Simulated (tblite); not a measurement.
# C2H6N2 (SMILES [H]/N=C\NC): IPEA1-xTB

What is the electronic atomisation energy of C2H6N2 at IPEA1-xTB? 

The results are computed with tblite 0.8.0.

12 further runs of the same task are left out: 12 set aside as unsound or not needed.

## (1) The structure to begin with

C2H6N2: 10 atoms, total charge 0, spin state singlet. As SMILES, `[H]/N=C\NC`. Geometry: relaxed at GFN2-xTB. This is one conformer, not always the lowest.

Bond lengths: C1–N2 1.443 Å, N2–C3 1.364 Å, C3–N4 1.259 Å, C1–H5 1.088 Å, C1–H6 1.097 Å, C1–H7 1.092 Å, N2–H8 1.006 Å, C3–H9 1.086 Å, N4–H10 1.018 Å. Some angles: C1–N2–C3 123.0°, N2–C3–N4 129.7°, C1–N2–H8 116.7°, C3–N2–H8 118.1°, N2–C1–H5 109.2°, N2–C1–H6 112.2°, N2–C1–H7 109.6°, N2–C3–H9 113.2°, N4–C3–H9 117.0°, C3–N4–H10 115.0°.

## (2) Energy and gradient at IPEA1-xTB

File calc.py:

```python
"""IPEA1-xTB energy and gradient"""
import json
import numpy as np
from tblite.interface import Calculator

symbols = ["C", "N", "C", "N", "H", "H", "H", "H", "H", "H"]
numbers = np.array([6, 7, 6, 7, 1, 1, 1, 1, 1, 1])
positions = np.array([
    [-0.892230, 0.302560, -0.730570],
    [-0.308520, -0.637750, 0.195910],
    [0.895340, -0.433050, 0.802940],
    [1.740600, 0.483070, 0.624080],
    [-1.718830, -0.175010, -1.252920],
    [-1.264300, 1.203270, -0.227290],
    [-0.145040, 0.600250, -1.468690],
    [-0.925730, -1.329480, 0.587360],
    [1.152230, -1.209150, 1.518280],
    [1.466490, 1.195290, -0.049090],
]) / 0.52917721

calculator = Calculator("IPEA1-xTB", numbers, positions, charge=0, uhf=0)
calculator.set("accuracy", 0.1)
calculator.add("spin-polarization", 1.0)
sp = calculator.singlepoint()

print(f"total energy: {sp.get('energy') * 627.5095:.8f} kcal/mol")
eps = np.atleast_2d(sp.get("orbital-energies")) * 27.211386
occ = np.atleast_2d(sp.get("orbital-occupations"))
filled = occ.sum(axis=0) if eps.shape[0] == 1 else occ[0]
homo = np.nonzero(filled > 0.5)[0].max()
print(f"HOMO {eps[0, homo]:.4f} eV")
if homo + 1 < eps.shape[1]:
    print(f"LUMO {eps[0, homo + 1]:.4f} eV, gap {eps[0, homo + 1] - eps[0, homo]:.4f} eV")
mu = sp.get("dipole") * 2.541746
print(f"Dipole moment: {np.linalg.norm(mu):.4f} D, components " + " ".join(f"{c:.4f}" for c in mu))
q = sp.get("charges")
g = sp.get("gradient")
print("atom     charge      dE/dx        dE/dy        dE/dz   (Eh/bohr)")
for i, s in enumerate(symbols):
    print(f"{s:<2}{i + 1:<3} {q[i]:9.4f} {g[i, 0]:12.7f} {g[i, 1]:12.7f} {g[i, 2]:12.7f}")
print(f"gradient norm {np.linalg.norm(g):.6f} Eh/bohr")
out = {k: np.asarray(sp.get(k)).tolist() for k in ("energy", "gradient", "charges", "dipole", "orbital-energies", "orbital-occupations")}
out.update(symbols=symbols, positions=(positions * 0.529177210903).tolist())
json.dump(out, open("results.json", "w"))
```

Run with:

```bash
python calc.py
```

Output:

```text
------------------------------------------------------------
  cycle        total energy    energy error   density error
------------------------------------------------------------
      1     -15.40122221094  -1.5654758E+01   3.9963728E-01
      2     -15.54751845068  -1.4629624E-01   2.6486618E-01
      3     -15.65352179022  -1.0600334E-01   1.7511968E-01
      4     -15.80643301879  -1.5291123E-01   2.4462049E-02
      5     -15.80978067241  -3.3476536E-03   9.2213225E-03
      6     -15.81021793605  -4.3726364E-04   1.8237858E-03
      7     -15.81023324589  -1.5309844E-05   5.8419090E-04
      8     -15.81023587769  -2.6317940E-06   1.0957561E-04
      9     -15.81023588471  -7.0190751E-09   6.1410867E-05
     10     -15.81023592022  -3.5516880E-08   1.4686022E-05
     11     -15.81023592225  -2.0313600E-09   3.1027764E-06
     12     -15.81023592232  -6.8808959E-11   6.3983989E-07
------------------------------------------------------------

 total:                                   0.008 sec
total energy: -9921.07323850 kcal/mol
HOMO -10.7721 eV
LUMO -6.3056 eV, gap 4.4665 eV
Dipole moment: 4.5658 D, components -4.2826 -1.0162 -1.2140
atom     charge      dE/dx        dE/dy        dE/dz   (Eh/bohr)
C 1      0.0083   -0.0032451   -0.0022878    0.0010804
N 2     -0.2388   -0.0035844   -0.0074296    0.0046290
C 3      0.1196    0.0008664    0.0172580   -0.0115497
N 4     -0.3750   -0.0024336   -0.0095341    0.0041463
H 5      0.0466    0.0024012    0.0016736    0.0004774
H 6      0.0400   -0.0010289    0.0013180   -0.0010307
H 7      0.0421   -0.0001192   -0.0005494   -0.0013334
H 8      0.1883    0.0030216    0.0030930   -0.0021984
H 9      0.0417    0.0037026    0.0020346    0.0001550
H 10     0.1272    0.0004193   -0.0055763    0.0056242
gradient norm 0.027775 Eh/bohr
```

Run time: 0.17 s. Hardware: 1 thread of Intel Xeon at 2.70GHz, shared host.

## (3) The C atom: the energy at IPEA1-xTB

File xtb_job.py:

```python
# IPEA1-xTB single point
import json
import numpy as np
from tblite.interface import Calculator

symbols = ["C"]
numbers = np.array([6])
positions = np.array([  # bohr
    [0.000000, 0.000000, 0.000000],
])

tb = Calculator("IPEA1-xTB", numbers, positions, charge=0, uhf=2)
tb.set("accuracy", 0.1)
tb.add("spin-polarization", 1.0)
sp = tb.singlepoint()

print(f"E(total): {sp.get('energy'):.8f} Eh")
eps = np.atleast_2d(sp.get("orbital-energies")) * 27.211386
occ = np.atleast_2d(sp.get("orbital-occupations"))
filled = occ.sum(axis=0) if eps.shape[0] == 1 else occ[0]
homo = np.nonzero(filled > 0.5)[0].max()
print(f"HOMO {eps[0, homo]:.4f} eV")
if homo + 1 < eps.shape[1]:
    print(f"LUMO {eps[0, homo + 1]:.4f} eV, gap {eps[0, homo + 1] - eps[0, homo]:.4f} eV")
mu = sp.get("dipole") * 2.541746
print(f"Dipole moment: {np.linalg.norm(mu):.4f} D, components " + " ".join(f"{c:.4f}" for c in mu))
q = sp.get("charges")
print("Charges:", " ".join(f"{s}{i + 1}={c:+.4f}" for i, (s, c) in enumerate(zip(symbols, q))))
out = {k: np.asarray(sp.get(k)).tolist() for k in ("energy", "gradient", "charges", "dipole", "orbital-energies", "orbital-occupations")}
out.update(symbols=symbols, positions=(positions * 0.529177210903).tolist())
json.dump(out, open("results.json", "w"))
```

Run the same way, it converges to -1.93940 Eh (log not shown).

## (4) The H atom: a single-point energy at IPEA1-xTB

File xtb_job.py:

```python
import json
import numpy as np
from tblite.interface import Calculator

symbols = ["H"]
numbers = np.array([1])
positions = np.array([  # bohr
    [0.000000, 0.000000, 0.000000],
])

calc = Calculator("IPEA1-xTB", numbers, positions, charge=0, uhf=1)
calc.set("verbosity", 0)
calc.set("accuracy", 0.1)
calc.add("spin-polarization", 1.0)
res = calc.singlepoint()

print(f"Energy: {res.get('energy'):.8f} Eh")
eps = np.atleast_2d(res.get("orbital-energies")) * 27.211386
occ = np.atleast_2d(res.get("orbital-occupations"))
filled = occ.sum(axis=0) if eps.shape[0] == 1 else occ[0]
homo = np.nonzero(filled > 0.5)[0].max()
print("  MO   occupation   energy/eV")
for i in range(max(0, homo - 4), min(eps.shape[1], homo + 5)):
    print(f"{i + 1:4d} {filled[i]:10.4f} {eps[0, i]:12.4f}")
mu = res.get("dipole") * 2.541746
print(f"Dipole moment: {np.linalg.norm(mu):.4f} D, components " + " ".join(f"{c:.4f}" for c in mu))
q = res.get("charges")
print("Charges:", " ".join(f"{s}{i + 1}={c:+.4f}" for i, (s, c) in enumerate(zip(symbols, q))))
out = {k: np.asarray(res.get(k)).tolist() for k in ("energy", "gradient", "charges", "dipole", "orbital-energies", "orbital-occupations")}
out.update(symbols=symbols, positions=(positions * 0.529177210903).tolist())
json.dump(out, open("results.json", "w"))
```

Run the same way, it converges to -0.42249 Eh (log not shown).

## (5) The N atom: the energy at IPEA1-xTB

File input.xyz:

```xyz
1

N      0.000000     0.000000     0.000000
```

File run.py:

```python
"""IPEA1-xTB single point with ASE"""
import json
import numpy as np
from ase.io import read
from tblite.ase import TBLite
from ase.units import kcal, mol as mol_
from ase.units import Debye

system = read("input.xyz")
start = system.get_positions()

system.calc = TBLite(
    method="IPEA1-xTB",
    charge=0,
    multiplicity=4,
    accuracy=0.1,
    spin_polarization=1.0,
    verbosity=0,
)
print(f"Potential energy: {system.get_potential_energy() / (kcal / mol_):.6f} kcal/mol")
print(f"Dipole: {np.linalg.norm(system.get_dipole_moment()) / Debye:.4f} D")
print("Charges:", np.round(system.get_charges(), 4))
json.dump(dict(energy=system.get_potential_energy(), forces=system.get_forces().tolist(), dipole=system.get_dipole_moment().tolist(), charges=system.get_charges().tolist(),
               symbols=system.get_chemical_symbols(), start=start.tolist(), final=system.positions.tolist()), open("results.json", "w"))
```

Run the same way, it converges to -3.47198 Eh (log not shown).

## (6) Outcome

At IPEA1-xTB:

| quantity | value |
| --- | --- |
| molecule: total energy | -15.81024 Eh |
| molecule: dipole moment | 4.57 D |
| molecule: HOMO energy | -10.77 eV |
| molecule: LUMO energy | -6.31 eV |
| molecule: HOMO–LUMO gap | 4.47 eV |
| molecule: largest force on an atom | 1.069 eV/Å |
| C atom: total energy | -1.93940 Eh |
| C atom: dipole moment | 0.00 D |
| C atom: HOMO energy (as the program lists it) | -11.01 eV |
| C atom: LUMO energy (as the program lists it) | -4.73 eV |
| C atom: largest force on an atom | 0.000 eV/Å |
| H atom: total energy | -0.42249 Eh |
| H atom: dipole moment | 0.00 D |
| H atom: HOMO energy (as the program lists it) | -12.47 eV |
| H atom: largest force on an atom | 0.000 eV/Å |
| N atom: total energy | -3.47198 Eh |
| N atom: dipole moment | 0.00 D |
| N atom: largest force on an atom | 0.000 eV/Å |
| electronic atomisation energy | 66.737 eV |

In words: Taking the molecule apart into free atoms costs 66.74 eV (6439 kJ/mol), before zero-point energy and without spin-orbit coupling. The largest force (molecule) is 1.07 eV/Å: the shape isn't a stationary point for this species at this level. Tight-binding and semi-empirical models aren't fitted to free atoms, so this value can be far from the true one. Mulliken charges (molecule) run from -0.37 on N4 to +0.19 on H8.
